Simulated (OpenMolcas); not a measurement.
# InNH3 (SMILES [NH2][InH]): a chain of runs, part 2 of 3

OpenMolcas 26.06. The steps go on from the part before.

### 4 The excited states at CASSCF(5,5)/ANO-RCC-VTZP (DKH2, RICD fitting, 6 states averaged) (run 3)

step3.inp

```
* H3InN CASSCF

&GATEWAY
 Coord
 5
 angstrom
 N       -0.299400      -0.736500       0.264700
 In       0.846600       0.946400       0.296000
 H       -0.846800      -0.960800      -0.554700
 H        0.017600      -1.585600       0.707600
 H        0.331900       2.262600      -0.755100
 Basis=ANO-RCC-VTZP
 Group=NoSym
 RICD

&SEWARD

&RASSCF
 FileOrb=$CurrDir/step2.RasOrb
 Spin=2
 Nactel=5 0 0
 Inactive=27
 Ras2=5
 CIRoot=6 6 1
 OrbListing=Nothing
 OrbAppear=Compact

&RASSI
 NrOfJobIphs=1 all
```

Launch:

```bash
export MOLCAS_MEM=1860
pymolcas step3.inp > step3.log
```

The log of the run:

```text
--- Start Module: gateway ---

                                              &GATEWAY

                       available to each process: 1.9 GB of memory, 1 thread

++    Symmetry information:
      ---------------------

                    Character Table for C1

                             E
                    a        1  x, y, xy, Rz, z, xz, Ry, yz, Rx, I
--

++    Basis set information:
      ----------------------

      Basis set label: N.ANO-RCC...4S3P2D1F.

      Electronic valence basis set:
      ------------------
      Associated Effective Charge   7.000000 au
      Associated Actual Charge      7.000000 au
      Nuclear Model: Point charge

      Shell  nPrim  nBasis  Cartesian Spherical Contaminant
         s      14       4        X
         p       9       3        X
         d       4       2                 X
         f       3       1                 X

      Basis set label: IN.ANO-RCC...7S6P4D2F1G.

      Electronic valence basis set:
      ------------------
      Associated Effective Charge  49.000000 au
      Associated Actual Charge     49.000000 au
      Nuclear Model: Point charge

      Shell  nPrim  nBasis  Cartesian Spherical Contaminant
         s      22       7        X
         p      19       6        X
         d      13       4                 X
         f       5       2                 X
         g       3       1                 X

      Basis set label: H.ANO-RCC...3S2P1D.

      Electronic valence basis set:
      ------------------
      Associated Effective Charge   1.000000 au
      Associated Actual Charge      1.000000 au
      Nuclear Model: Point charge

      Shell  nPrim  nBasis  Cartesian Spherical Contaminant
         s       8       3        X
         p       4       2        X
         d       3       1                 X
--

++    Molecular structure info:
      -------------------------

                    ************************************************
                    **** Cartesian Coordinates / bohr, angstrom ****
                    ************************************************

     Center  Label                x              y              z                     x              y              z
        1      N1              -0.565784      -1.391783       0.500211             -0.299400      -0.736500       0.264700
        2      IN2              1.599842       1.788437       0.559359              0.846600       0.946400       0.296000
        3      H3              -1.600220      -1.815649      -1.048231             -0.846800      -0.960800      -0.554700
        4      H4               0.033259      -2.996350       1.337170              0.017600      -1.585600       0.707600
        5      H5               0.627200       4.275694      -1.426932              0.331900       2.262600      -0.755100

                    ***************************************
                    *    InterNuclear Distances / bohr    *
                    ***************************************

               1 N1            2 IN2           3 H3            4 H4            5 H5
    1 N1       0.000000
    2 IN2      3.848017        0.000000
    3 H3       1.909814        5.080765        0.000000
    4 H4       1.906302        5.094444        3.122891        0.000000
    5 H5       6.103883        3.328338        6.496867        7.802285        0.000000

                    *******************************************
                    *    InterNuclear Distances / angstrom    *
                    *******************************************

               1 N1            2 IN2           3 H3            4 H4            5 H5
    1 N1       0.000000
    2 IN2      2.036283        0.000000
    3 H3       1.010630        2.688625        0.000000
    4 H4       1.008772        2.695863        1.652563        0.000000
    5 H5       3.230036        1.761281        3.437994        4.128791        0.000000

                    **************************************
                    *    Valence Bond Angles / degree    *
                    **************************************
                          Atom centers                 Phi
                      3 H3       1 N1       4 H4       109.84
--

            Nuclear Potential Energy            132.20784322 au

--- Stop Module: gateway /rc=_RC_ALL_IS_WELL_ ---
--- Module gateway spent 18 seconds ---

--- Start Module: seward ---

                                              &SEWARD

                       available to each process: 1.9 GB of memory, 1 thread

               SEWARD will generate:
                  Multipole Moment integrals up to order  2
                  Kinetic Energy integrals
                  Nuclear Attraction integrals (point charge)
                  One-Electron Hamiltonian integrals
                  Velocity integrals
                  Relativistic Douglas-Kroll-Hess integrals:
                    - Parametrization         : EXP
                    - DKH order of Hamiltonian: 2
                    - DKH order of Properties : 0
                         - multipole moment operators
                         - electric potential operators
                         - contact operators
                  Orbital angular momentum around (  1.3261   1.4058   0.5316 )
                  Velocity quadrupole around (  1.3261   1.4058   0.5316 )
                  Atomic mean-field integrals
                  RI decomposed two-electron repulsion integrals stored Cholesky style
                   - acCD auxiliary basis
                   - CD Threshold:   1.00E-04

[... 33 lines left out ...]
      Nuclear repulsion energy =  132.20784322
[... 67 lines left out ...]
                                         RASSCF iterations: Energy and convergence statistics
[... 17 lines left out ...]
      Note: transformation to natural orbitals
[... 3 lines left out ...]
      energy=   -5933.291706
[... 7 lines left out ...]
      printout of CI-coefficients larger than  0.05 for root  2
[... 1 line left out ...]
      conf/sym  11111     Coeff  Weight
[... 7 lines left out ...]
      energy=   -5933.189121
[... 7 lines left out ...]
      printout of CI-coefficients larger than  0.05 for root  4
[... 1 line left out ...]
      conf/sym  11111     Coeff  Weight
[... 7 lines left out ...]
      energy=   -5933.128350
[... 7 lines left out ...]
      printout of CI-coefficients larger than  0.05 for root  6
[... 1 line left out ...]
      conf/sym  11111     Coeff  Weight
[... 9 lines left out ...]
      Natural orbitals and occupation numbers for root  2
[... 5 lines left out ...]
      Natural orbitals and occupation numbers for root  4
[... 5 lines left out ...]
      Natural orbitals and occupation numbers for root  6
[... 6 lines left out ...]
++    Final optimization conditions:
[... 13 lines left out ...]
      Final state energy(ies):
[... 3 lines left out ...]
::    RASSCF root number  2 Total energy:  -5933.20101425
[... 1 line left out ...]
::    RASSCF root number  4 Total energy:  -5933.14379792
[... 1 line left out ...]
::    RASSCF root number  6 Total energy:  -5933.10548467
[... 29 lines left out ...]
      Dipole Moment (debye):
[... 111 lines left out ...]
      Dipole Moment (debye):
[... 110 lines left out ...]
      Dipole Moment (debye):
[... 110 lines left out ...]
      Dipole Moment (debye):
[... 110 lines left out ...]
      Dipole Moment (debye):
[... 110 lines left out ...]
      Dipole Moment (debye):
[... 83 lines left out ...]
      Natural orbitals for root   2 are written to the RASORB.2 file
[... 1 line left out ...]
      Natural orbitals for root   4 are written to the RASORB.4 file
[... 1 line left out ...]
      Natural orbitals for root   6 are written to the RASORB.6 file
[... 1 line left out ...]
      Spin density orbitals for root   2 are written to the SPDORB.2 file
[... 1 line left out ...]
      Spin density orbitals for root   4 are written to the SPDORB.4 file
[... 1 line left out ...]
      Spin density orbitals for root   6 are written to the SPDORB.6 file
[... 12 lines left out ...]
      ********************************************************************************
      *                             General data section                             *
      ********************************************************************************

   Specific data for JOBIPH file JOBIPH
   -------------------------------------

   Header from SEWARD:

   CASSCF title (first line only):
       (No title given)

  STATE IRREP:                1
  SPIN MULTIPLICITY:          2
  ACTIVE ELECTRONS:           5
  MAX RAS1 HOLES:             0
  MAX RAS3 ELECTRONS:         0
  NR OF CONFIG:              75

   The following data are common to all the states:
   ------------------------------------------------
   (note: frozen counts as inactive, deleted as secondary)

      Nr of irreps: 1

                 Total     No./Irrep
      Irrep                  1
                             a

      INACTIVE      27      27
      ACTIVE         5       5
      SECONDARY    108     108
      BASIS        140     140

      RAS1           0       0
      RAS2           5       5
      RAS3           0       0

        MATRIX ELEMENTS WILL BE COMPUTED FOR THE FOLLOWING ONE-ELECTRON OPERATORS, UNLESS ZERO BY SYMMETRY.
   (Herm=Hermitian, Anti=Antihermitian, Sing=Singlet operator, Trip=Triplet operator)
     MLTPL  0   1 (HERMSING)     MLTPL  1   1 (HERMSING)     MLTPL  1   2 (HERMSING)
     MLTPL  1   3 (HERMSING)     MLTPL  2   1 (HERMSING)     MLTPL  2   2 (HERMSING)
     MLTPL  2   3 (HERMSING)     MLTPL  2   4 (HERMSING)     MLTPL  2   5 (HERMSING)
     MLTPL  2   6 (HERMSING)     VELOCITY   1 (ANTISING)     VELOCITY   2 (ANTISING)
     VELOCITY   3 (ANTISING)     ANGMOM     1 (ANTISING)     ANGMOM     2 (ANTISING)
     ANGMOM     3 (ANTISING)     MLTPV  2   1 (ANTISING)     MLTPV  2   2 (ANTISING)
     MLTPV  2   3 (ANTISING)     MLTPV  2   4 (ANTISING)     MLTPV  2   5 (ANTISING)
     MLTPV  2   6 (ANTISING)

       EIGENSTATES OF A SPIN-FREE HAMILTONIAN WILL BE COMPUTED BASED ON:

  A Hamiltonian matrix computed by RASSI.

  Nr of states:                    6

   State:        1   2   3   4   5   6
  JobIph:        1   1   1   1   1   1
 Root nr:        1   2   3   4   5   6

  HAMILTONIAN MATRIX FOR THE ORIGINAL STATES:

  Diagonal, with energies
  -5933.29170584  -5933.20101425  -5933.18912108  -5933.14379792  -5933.12834956
  -5933.10548467

      OVERLAP MATRIX FOR THE ORIGINAL STATES:

  Diagonal, with elements
      1.00000000      1.00000000      1.00000000      1.00000000      1.00000000
      1.00000000

::    RASSI State    1     Total energy:   -5933.29170583792984
::    RASSI State    2     Total energy:   -5933.20101425418125
::    RASSI State    3     Total energy:   -5933.18912107558572
::    RASSI State    4     Total energy:   -5933.14379791940883
::    RASSI State    5     Total energy:   -5933.12834955948256
::    RASSI State    6     Total energy:   -5933.10548467424633

      ****************************************************************************************************
      *                                         Spin-free section                                        *
      *                 Note: index according to input order, order according to energy.                 *
      ****************************************************************************************************

  SPIN-FREE ENERGIES:
  (Shifted by EMIN (a.u.) =      -5933.2917058379)

 SF State       Relative EMIN(au)   Rel lowest level(eV)    D:o, cm**(-1)

     1             0.0000000000        0.0000000000              0.0000
     2             0.0906915837        2.4678437146          19904.5019
     3             0.1025847623        2.7914735911          22514.7529
     4             0.1479079185        4.0247794997          32462.0359
     5             0.1633562784        4.4451507885          35852.5590
     6             0.1862211637        5.0673360122          40870.8213

++ Dipole transition strengths (spin-free states):
   -----------------------------------------------
     for osc. strength at least  1.00000000E-05

      From   To        Osc. strength     Einstein coefficients Ax, Ay, Az (sec-1)    Total A (sec-1)
     -----------------------------------------------------------------------------------------------
         1    2       5.38652233E-03  4.44944299E+05  5.75106450E+05  4.03435643E+05  1.42348639E+06
         1    3       4.51995695E-02  2.89086492E+06  6.20738326E+06  6.18483213E+06  1.52830803E+07
         1    4       1.50148830E-02  8.56148364E+06  1.89806120E+06  9.44210788E+04  1.05539659E+07
[... 11 lines of this table left out ...]
         5    6       1.36958186E-03  1.86980603E+04  4.21834227E+02  3.88588381E+03  2.30057783E+04
     -----------------------------------------------------------------------------------------------
--

++ Velocity transition strengths (spin-free states):
   -------------------------------------------------
     for osc. strength at least  1.00000000E-05

      From   To        Osc. strength     Einstein coefficients Ax, Ay, Az (sec-1)    Total A (sec-1)
     -----------------------------------------------------------------------------------------------
         1    2       8.75975156E-03  4.02309166E+04  7.61395687E+05  1.51329690E+06  2.31492350E+06
         1    3       4.41045356E-02  5.83148159E+06  2.57918149E+06  6.50215946E+06  1.49128225E+07
         1    4       7.74626806E-03  9.51668479E+05  4.33158430E+06  1.61601431E+05  5.44485421E+06
[... 11 lines of this table left out ...]
         5    6       9.56250006E-03  2.44948686E+04  2.48273376E+04  1.11305473E+05  1.60627680E+05
     -----------------------------------------------------------------------------------------------
--

++ Length and velocity gauge comparison (spin-free states):
   --------------------------------------------------------

 --------------------------------------------------
 A comparison between the dipole oscillator strengths in
 length and velocity gauge will be performed

     All dipole oscillator differences above the tolerance of   1.00000000E-01  will be printed

 Due to basis set deficiency these oscillator may be problematic

 The tolerance is defined as ABS(1-O_l/O_v)
 O_l : dipole oscillator strength in length gauge
 O_p : dipole oscillator strength in velocity gauge
 --------------------------------------------------

  Problematic transitions have been found

      From   To       Difference (%) Osc. st. (len.) Osc. st. (vel.)
     ---------------------------------------------------------------
         1    2            38.508275  5.38652233E-03  8.75975156E-03
         1    4            93.833765  1.50148830E-02  7.74626806E-03
         1    6            41.113879  5.92227510E-02  1.00571662E-01
[... 8 lines of this table left out ...]
         5    6            85.677575  1.36958186E-03  9.56250006E-03
     ---------------------------------------------------------------

 Number of problematic transitions =                    12

--

 Electric-dipole - electric-octupole not included
 Electric-dipole - magnetic-quadrupole not included

      ****************************************************************************************************
      *                                    Special properties section                                    *
      ****************************************************************************************************

--- Stop Module: rassi /rc=_RC_ALL_IS_WELL_ ---
--- Module rassi spent 2 seconds ---

.##################.
.# Happy landing! #.
.##################.

    Timing: Wall=51.26 User=48.88 System=2.35
```

It took 52 s on 1 thread of Intel Xeon Platinum 8259CL at 2.50GHz (Skylake/Cascade Lake), shared host; peak memory 0.37 GiB.

The roots found:

```csv
excited state,energy (eV),strength
1,2.468,0.0054
2,2.791,0.0452
3,4.025,0.0150
4,4.445,0.1079
5,5.067,0.0592
```

(Part 2 of 3 ends here.)
